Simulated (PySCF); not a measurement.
**Sg⁸⁹⁺: dipole response in even-tempered 16s13p4d4f**

How polarisable is Sg⁸⁹⁺ at the levels listed below?

The numbers are computed with PySCF 2.14.0 (unrestricted determinants in a Gaussian basis, no spin-orbit coupling in the energies), except any that are marked as measured or tabulated.

### 1 Starting point

- Element: seaborgium (Z = 106)
- Basis: an uncontracted even-tempered set (16 s from 36 bohr⁻², ratio 2.5; 13 p from 46 bohr⁻², ratio 2.5; 4 d from 180 bohr⁻², ratio 2.7; 4 f from 270 bohr⁻², ratio 2.7)
- Hamiltonian: the spin-free X2C one-electron Hamiltonian (Gaussian nucleus)
- State 1: Sg⁸⁹⁺: [Ne] 3s2 3p5, 2P determinant
- Methods: UHF, PBE0

Outer shells as boxes (Hund's rule):

Sg89+ [Ne] 3s2 3p5
```
[Ne] core
3s [↑↓]
3p [↑↓][↑↓][↑ ]
```

The runs were made by one driver on top of PySCF. The scripts below sum up each run's settings (the driver also hands on starting orbitals that pick excited configurations, and frozen orbitals as a list rather than a count), and the logs come from the driver's own runs. The driver starts from symmetry-adapted Hartree-Fock orbitals, holds the occupation by maximum overlap and uses a logarithmic radial grid for functionals, so a plain start would take other cycles.

The integrals over 103 functions and the set-up took 0.22 s of CPU time.

### 2 Sg⁸⁹⁺

**UHF**

The input, input.py:

```python
from pyscf import gto, scf, dft, mp, cc
mol = gto.M(atom="Sg 0 0 0", charge=89, spin=1, symmetry="D2h",
            basis=gto.etbs([(0, 16, 36, 2.5), (1, 13, 46, 2.5), (2, 4, 180, 2.7), (3, 4, 270, 2.7)]),
            nucmod="G")
mf = scf.UHF(mol).sfx2c1e()
mf.irrep_nelec = {'Ag': (3, 3), 'B1u': (2, 2), 'B2u': (2, 2), 'B3u': (2, 1)}
mf.kernel()
```

Log:

```text
damping factor = 0
level_shift factor = 0
DIIS = <class 'pyscf.scf.diis.CDIIS'>
diis_start_cycle = 1
diis_space = 10
diis_damp = 0
SCF conv_tol = 1e-09
SCF conv_tol_grad = None
number electrons alpha = 9  beta = 8
cycle= 1 E= -29444.1864341324  delta_E= -0.0069  |g|= 0.0604  |ddm|= 0.0114
cycle= 2 E= -29444.1864554095  delta_E= -2.13e-05  |g|= 0.00382  |ddm|= 0.000658
cycle= 3 E= -29444.1864554966  delta_E= -8.71e-08  |g|= 1.6e-05  |ddm|= 4.42e-05
cycle= 4 E= -29444.1864554966  delta_E= -3.64e-12  |g|= 2.55e-07  |ddm|= 1.09e-07
converged SCF energy = -29444.1864554966  <S^2> = 0.75007078  2S+1 = 2.0000708
```

CPU time 15 s on a shared host, the integrals not counted.

Orbital energies by shell (radii are means over both spins):

| shell | electrons | mean orbital energy (eV) | spread (eV) | rms radius (bohr) |
| --- | --- | --- | --- | --- |
| 1s α | 1 | -174835.4 | 0 | 0.0120 |
| 1s β | 1 | -174822.6 | 0 | 0.0120 |
| 2s α | 1 | -41685.5 | 0 | 0.0487 |
| 2s β | 1 | -41677.3 | 0 | 0.0487 |
| 2p α | 3 | -34757.1 | 17.639 | 0.0478 |
| 2p β | 3 | -34741.0 | 17.890 | 0.0478 |
| 3s α | 1 | -16404.0 | 0 | 0.120 |
| 3s β | 1 | -16358.5 | 0 | 0.120 |
| 3p α | 3 | -14415.1 | 25.064 | 0.126 |
| 3p β | 2 | -14394.7 | 0 | 0.126 |

⟨S²⟩ = 0.750, ⟨L²⟩ = 2.00.

The driver then solved the coupled dipole response at imaginary frequencies: mean α = 0.0002391 bohr³ (xx, yy, zz: 0.0002964, 0.0002105, 0.0002105), C₆ = 4.194e-06 au for a like pair.

Spin-orbit coupling, absent here, splits the open shell strongly.

**PBE0**

input.py, as changed from the run before:

```diff
@@ -4,3 +4,3 @@
             nucmod="G")
-mf = scf.UHF(mol).sfx2c1e()
+mf = dft.UKS(mol, xc="PBE0").sfx2c1e()
 mf.irrep_nelec = {'Ag': (3, 3), 'B1u': (2, 2), 'B2u': (2, 2), 'B3u': (2, 1)}
```

Log:

```text
damping factor = 0
level_shift factor = 0
DIIS = <class 'pyscf.scf.diis.CDIIS'>
diis_start_cycle = 1
diis_space = 10
diis_damp = 0
SCF conv_tol = 1e-09
SCF conv_tol_grad = None
number electrons alpha = 9  beta = 8
XC functionals = PBE0
    C. Adamo and V. Barone.,  J. Chem. Phys. 110, 6158 (1999)
    M. Ernzerhof and G. E. Scuseria.,  J. Chem. Phys. 110, 5029 (1999)
cycle= 1 E= -29450.7269335997  delta_E= -0.0289  |g|= 0.0603  |ddm|= 0.0109
cycle= 2 E= -29450.7269357644  delta_E= -2.16e-06  |g|= 0.0011  |ddm|= 0.000211
cycle= 3 E= -29450.726935766  delta_E= -1.66e-09  |g|= 3.64e-05  |ddm|= 5.65e-06
cycle= 4 E= -29450.7269357661  delta_E= -2.55e-11  |g|= 1.15e-06  |ddm|= 2.19e-07
converged SCF energy = -29450.7269357661  <S^2> = 0.75002866  2S+1 = 2.0000287
```

CPU time 18 s on a shared host, the integrals not counted.

The driver then solved the coupled dipole response at imaginary frequencies: mean α = 0.0002394 bohr³ (xx, yy, zz: 0.0002962, 0.0002109, 0.0002109), C₆ = 4.198e-06 au for a like pair.

Radial density 4πr²ρ of Sg⁸⁹⁺ at UHF, without picture-change correction:

| r (bohr) | density | spin density |
| --- | --- | --- |
| 0.000221 | 19.8 | 0.000 |
| 0.000372 | 33.8 | 0.000 |
| 0.000626 | 55.7 | 0.001 |
| 0.00105 | 86.7 | 0.005 |
| 0.00177 | 126 | 0.020 |
| 0.00298 | 165 | 0.077 |
| 0.00501 | 181 | 0.295 |
| 0.00843 | 158 | 1.015 |
| 0.0142 | 133 | 2.753 |
| 0.0239 | 178 | 4.392 |
| 0.0401 | 177 | 1.507 |
| 0.0675 | 75.7 | 2.239 |
| 0.113 | 77.2 | 10.404 |
| 0.191 | 12.6 | 1.929 |
| 0.321 | 0.0933 | 0.015 |

### 3 The response side by side

Sg⁸⁹⁺, in atomic units:

| method | mean α | C₆ (like pair) | S(−4) |
| --- | --- | --- | --- |
| UHF | 0.0002391 | 4.194e-06 | 3.580e-08 |
| PBE0 | 0.0002394 | 4.198e-06 | 3.589e-08 |

α(iu) at PBE0:

| u (hartree) | α(iu) (bohr³) |
| --- | --- |
| 0 | 0.0002394 |
| 10.0 | 0.0002358 |
| 20.0 | 0.0002259 |
| 40.0 | 0.0001944 |
| 60.0 | 0.0001596 |
| 80.0 | 0.0001299 |
| 100 | 0.0001070 |
| 150 | 7.153e-05 |
| 200 | 5.316e-05 |
| 300 | 3.545e-05 |
| 500 | 2.167e-05 |

### 4 Outcome

```
  quantity                                      value
α of Sg⁸⁹⁺  0.0002391 (UHF) to 0.0002394 (PBE0) bohr³
```

A single London oscillator with the computed α and C₆ of Sg⁸⁹⁺ at UHF would have ω = 4 C₆ / (3 α²) = 97.8 hartree. The basis is finite, and no extrapolation was made.
